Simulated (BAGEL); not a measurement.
# A workflow on CH8BNSi (SMILES BN(C)[SiH3])

Aim: a single-point energy (HF/def2-SV(P)), then a single-point energy (NEVPT2(2,2)/def2-SV(P)), then a single-point energy (CASPT2(2,2)/def2-SV(P)) of CH8BNSi. 

The calculation is run with BAGEL 1.2.2.

1 further run of the same task is left out (set aside as unsound or not needed).

### 1 The system as given

CH8BNSi has 12 atoms, charge 0, and is taken as a singlet. As SMILES, `BN(C)[SiH3]`. One bond was lengthened or shortened from a relaxed shape.

Bond lengths: B1–N2 1.396 Å, N2–C3 1.458 Å, N2–Si4 2.013 Å, B1–H5 1.197 Å, B1–H6 1.200 Å, C3–H7 1.090 Å, C3–H8 1.095 Å, C3–H9 1.095 Å, Si4–H10 1.488 Å, Si4–H11 1.479 Å, Si4–H12 1.488 Å. Some angles: B1–N2–C3 121.9°, B1–N2–Si4 122.4°, C3–N2–Si4 115.8°, N2–B1–H5 119.3°, N2–B1–H6 119.3°, N2–C3–H7 109.8°, N2–C3–H8 111.1°, N2–C3–H9 111.1°, N2–Si4–H10 109.3°, N2–Si4–H11 109.3°.

### 2 A single-point energy at HF/def2-SV(P) (density fitting with svp-jkfit) (run 1)

hf.json

```json
{ "bagel": [

{
  "title": "molecule",
  "basis": "def2-sv_p_.json",
  "df_basis": "svp-jkfit",
  "geometry": [
    { "atom": "B", "xyz": [  1.50511962,  1.78905474,  2.49834644 ] },
    { "atom": "N", "xyz": [ -0.04256608,  0.47134872,  0.81800197 ] },
    { "atom": "C", "xyz": [ -2.75129951,  0.19582665,  1.24432418 ] },
    { "atom": "Si", "xyz": [  1.30939123, -1.16747280, -2.33815813 ] },
    { "atom": "H", "xyz": [  3.71836685,  1.96007496,  2.06087484 ] },
    { "atom": "H", "xyz": [  0.58860244,  2.72484712,  4.34876626 ] },
    { "atom": "H", "xyz": [ -3.28193460,  1.14805964,  2.99194290 ] },
    { "atom": "H", "xyz": [ -3.83864792,  1.02258183, -0.30940864 ] },
    { "atom": "H", "xyz": [ -3.28325741, -1.79783441,  1.39606919 ] },
    { "atom": "H", "xyz": [  0.75135511, -3.92326041, -2.26861621 ] },
    { "atom": "H", "xyz": [  4.06328911, -0.72414305, -2.50369814 ] },
    { "atom": "H", "xyz": [ -0.00415740, -0.09297453, -4.58088510 ] }
  ]
},
{
  "title": "hf"
},
{
  "title": "print",
  "file": "orbitals.molden",
  "orbitals": true
}

]}
```

The basis set def2-SV(P) is read from a file made from the Basis Set Exchange's data (not shown).

Launch:

```console
$ BAGEL_NUM_THREADS=1 BAGEL hf.json > hf.out
```

The program printed:

```text
* using 1 threads per process

  ===============================================================
  ===============================================================

  *** Geometry ***

  { "atom" : "B", "xyz" : [      1.505120,      1.789055,      2.498346 ] },
  { "atom" : "N", "xyz" : [     -0.042566,      0.471349,      0.818002 ] },
  { "atom" : "C", "xyz" : [     -2.751300,      0.195827,      1.244324 ] },
[... 8 lines of this table left out ...]
  { "atom" : "H", "xyz" : [     -0.004157,     -0.092975,     -4.580885 ] },

  Number of auxiliary basis functions:      499

  Since a DF basis is specified, we compute 2- and 3-index integrals:
    o Being stored without compression. Storage requirement is 0.023 GB

  Number of basis functions:       76
  Number of electrons      :       40

    * METHOD: MOLECULE                             0.24

  *** RHF ***

  === Nuclear Repulsion ===
   153.5224489314

      * DIIS with orbital gradients will be used.

  === RHF iteration (def2-sv_p_.json) ===
      0       -410.24326714          0.01742147           0.05
      1       -410.36248724          0.01100143           0.05
      2       -410.40803166          0.00210423           0.05
[... 9 lines of this table left out ...]
     12       -410.41062692          0.00000001           0.05
    * SCF iteration converged.

    * Permanent dipole moment:
           (    0.320642,     0.405111,     0.567082) a.u.

    * METHOD: HF                                   0.85

    * METHOD: PRINT                                0.02

  ===============================================================
```

It took 1.2 s on 1 thread of Arm Neoverse V1, shared host; peak memory 0.15 GiB.

### 3 A single-point energy at NEVPT2(2,2)/def2-SV(P) (density fitting with svp-jkfit) (run 2)

input.json

```json
{ "bagel" : [

{
  "title" : "molecule",
  "basis" : "def2-sv_p_.json",
  "df_basis" : "svp-jkfit",
  "angstrom" : false,
  "geometry" : [
    { "atom" : "B", "xyz" : [     1.50511962,     1.78905474,     2.49834644 ] },
    { "atom" : "N", "xyz" : [    -0.04256608,     0.47134872,     0.81800197 ] },
    { "atom" : "C", "xyz" : [    -2.75129951,     0.19582665,     1.24432418 ] },
    { "atom" : "Si", "xyz" : [     1.30939123,    -1.16747280,    -2.33815813 ] },
    { "atom" : "H", "xyz" : [     3.71836685,     1.96007496,     2.06087484 ] },
    { "atom" : "H", "xyz" : [     0.58860244,     2.72484712,     4.34876626 ] },
    { "atom" : "H", "xyz" : [    -3.28193460,     1.14805964,     2.99194290 ] },
    { "atom" : "H", "xyz" : [    -3.83864792,     1.02258183,    -0.30940864 ] },
    { "atom" : "H", "xyz" : [    -3.28325741,    -1.79783441,     1.39606919 ] },
    { "atom" : "H", "xyz" : [     0.75135511,    -3.92326041,    -2.26861621 ] },
    { "atom" : "H", "xyz" : [     4.06328911,    -0.72414305,    -2.50369814 ] },
    { "atom" : "H", "xyz" : [    -0.00415740,    -0.09297453,    -4.58088510 ] }
  ]
},

{
  "title" : "hf"
},

{
  "title" : "nevpt2",
  "nstate" : 1,
  "nact" : 2,
  "nclosed" : 19,
  "nspin" : 0,
  "active" : [9, 21],
  "maxiter" : 200,
  "natocc" : true,
  "ncore" : 8
},

{
  "title" : "print",
  "file" : "orbitals.molden",
  "orbitals" : true
}

]}
```

The basis set def2-SV(P) is read from a file made from the Basis Set Exchange's data (not shown).

Launch:

```console
$ BAGEL_NUM_THREADS=1 BAGEL input.json > input.out
```

The program printed:

```text
* using 1 threads per process

  ===============================================================
  ===============================================================

  *** Geometry ***

  { "atom" : "B", "xyz" : [      1.505120,      1.789055,      2.498346 ] },
  { "atom" : "N", "xyz" : [     -0.042566,      0.471349,      0.818002 ] },
  { "atom" : "C", "xyz" : [     -2.751300,      0.195827,      1.244324 ] },
[... 8 lines of this table left out ...]
  { "atom" : "H", "xyz" : [     -0.004157,     -0.092975,     -4.580885 ] },

[... 23 lines left out ...]
    * SCF iteration converged.
[... 1 line left out ...]
    * Permanent dipole moment:
[... 28 lines left out ...]
    * Second-order optimization converged. *
[... 9 lines left out ...]
     * ci vector, state   0, <S^2> = 0.0000
       2.     0.9931580646
       .2    -0.1167778177

  === DF-NEVPT2 calculation ===

    * 3-index integral transformation done
    * assembly done

      NEVPT2 correlation energy:   -0.4253569933      0.14

          (+0)     -0.3407946265
          (+0)'    -0.0350212201
          (+1)     -0.0068086680
          (+1)'    -0.0000000000
          (+2)     -0.0003208201
          (-1)     -0.0372084692
          (-1)'     0.0000000000
          (-2)     -0.0052031894

      NEVPT2 total energy:       -410.8549381224

    * METHOD: NEVPT2                               4.77

    * METHOD: PRINT                                0.02

  ===============================================================
```

Run time: 6 s. Hardware: 1 thread of Arm Neoverse V1, shared host; peak memory 0.15 GiB.

### 4 A single-point energy at CASPT2(2,2)/def2-SV(P) (density fitting with svp-jkfit) (run 3)

calc.json

```json
{ "bagel" : [

{
  "title" : "molecule",
  "basis" : "def2-sv_p_.json",
  "df_basis" : "svp-jkfit",
  "geometry" : [
    { "atom" : "B", "xyz" : [     1.50511962,     1.78905474,     2.49834644 ] },
    { "atom" : "N", "xyz" : [    -0.04256608,     0.47134872,     0.81800197 ] },
    { "atom" : "C", "xyz" : [    -2.75129951,     0.19582665,     1.24432418 ] },
    { "atom" : "Si", "xyz" : [     1.30939123,    -1.16747280,    -2.33815813 ] },
    { "atom" : "H", "xyz" : [     3.71836685,     1.96007496,     2.06087484 ] },
    { "atom" : "H", "xyz" : [     0.58860244,     2.72484712,     4.34876626 ] },
    { "atom" : "H", "xyz" : [    -3.28193460,     1.14805964,     2.99194290 ] },
    { "atom" : "H", "xyz" : [    -3.83864792,     1.02258183,    -0.30940864 ] },
    { "atom" : "H", "xyz" : [    -3.28325741,    -1.79783441,     1.39606919 ] },
    { "atom" : "H", "xyz" : [     0.75135511,    -3.92326041,    -2.26861621 ] },
    { "atom" : "H", "xyz" : [     4.06328911,    -0.72414305,    -2.50369814 ] },
    { "atom" : "H", "xyz" : [    -0.00415740,    -0.09297453,    -4.58088510 ] }
  ]
},

{
  "title" : "hf"
},

{
  "title" : "casscf",
  "nstate" : 1,
  "nact" : 2,
  "nclosed" : 19,
  "nspin" : 0,
  "active" : [9, 21],
  "maxiter" : 200,
  "natocc" : true
},

{
  "title" : "print",
  "file" : "orbitals.molden",
  "orbitals" : true
},

{
  "title" : "smith",
  "method" : "caspt2",
  "ms" : true,
  "xms" : true,
  "sssr" : true,
  "shift" : 0.2,
  "shift_imag" : true,
  "ncore" : 8
}

]}
```

The basis set def2-SV(P) is read from a file made from the Basis Set Exchange's data (not shown).

Launch:

```console
$ BAGEL_NUM_THREADS=1 BAGEL calc.json > calc.out
```

The program printed:

```text
* using 1 threads per process

  ===============================================================
  ===============================================================

  *** Geometry ***

  { "atom" : "B", "xyz" : [      1.505120,      1.789055,      2.498346 ] },
  { "atom" : "N", "xyz" : [     -0.042566,      0.471349,      0.818002 ] },
  { "atom" : "C", "xyz" : [     -2.751300,      0.195827,      1.244324 ] },
[... 8 lines of this table left out ...]
  { "atom" : "H", "xyz" : [     -0.004157,     -0.092975,     -4.580885 ] },

[... 25 lines left out ...]
    * Permanent dipole moment:
[... 37 lines left out ...]
     * ci vector, state   0, <S^2> = 0.0000
[... 21 lines left out ...]
       #      aibj      arbs      arbi      airj      risj      airs      arst      rist         Etot      error   time
[... 10 lines left out ...]
      ------------------------------------------------------------------------------------------------------------------

    * CASPT2 energy : state  0     -410.8573135898
        w/o shift correction       -410.8547287662
        reference weight              0.8651365704

    * METHOD: SMITH                                0.67

  ===============================================================
```

Wall time 6.6 s (1 thread of Arm Neoverse V1, shared host); peak memory 0.17 GiB.

### 5 Summary of results

| quantity | value |
| --- | --- |
| run 1, HF/def2-SV(P): total energy | -410.41063 Eh |
| run 1, HF/def2-SV(P): dipole moment | 1.95 D |
| run 1, HF/def2-SV(P): HOMO energy | -10.68 eV |
| run 1, HF/def2-SV(P): LUMO energy | 3.71 eV |
| run 1, HF/def2-SV(P): HOMO–LUMO gap | 14.39 eV |
| run 2, NEVPT2(2,2)/def2-SV(P): total energy | -410.85494 Eh |
| run 3, CASPT2(2,2)/def2-SV(P): total energy | -410.85731 Eh |
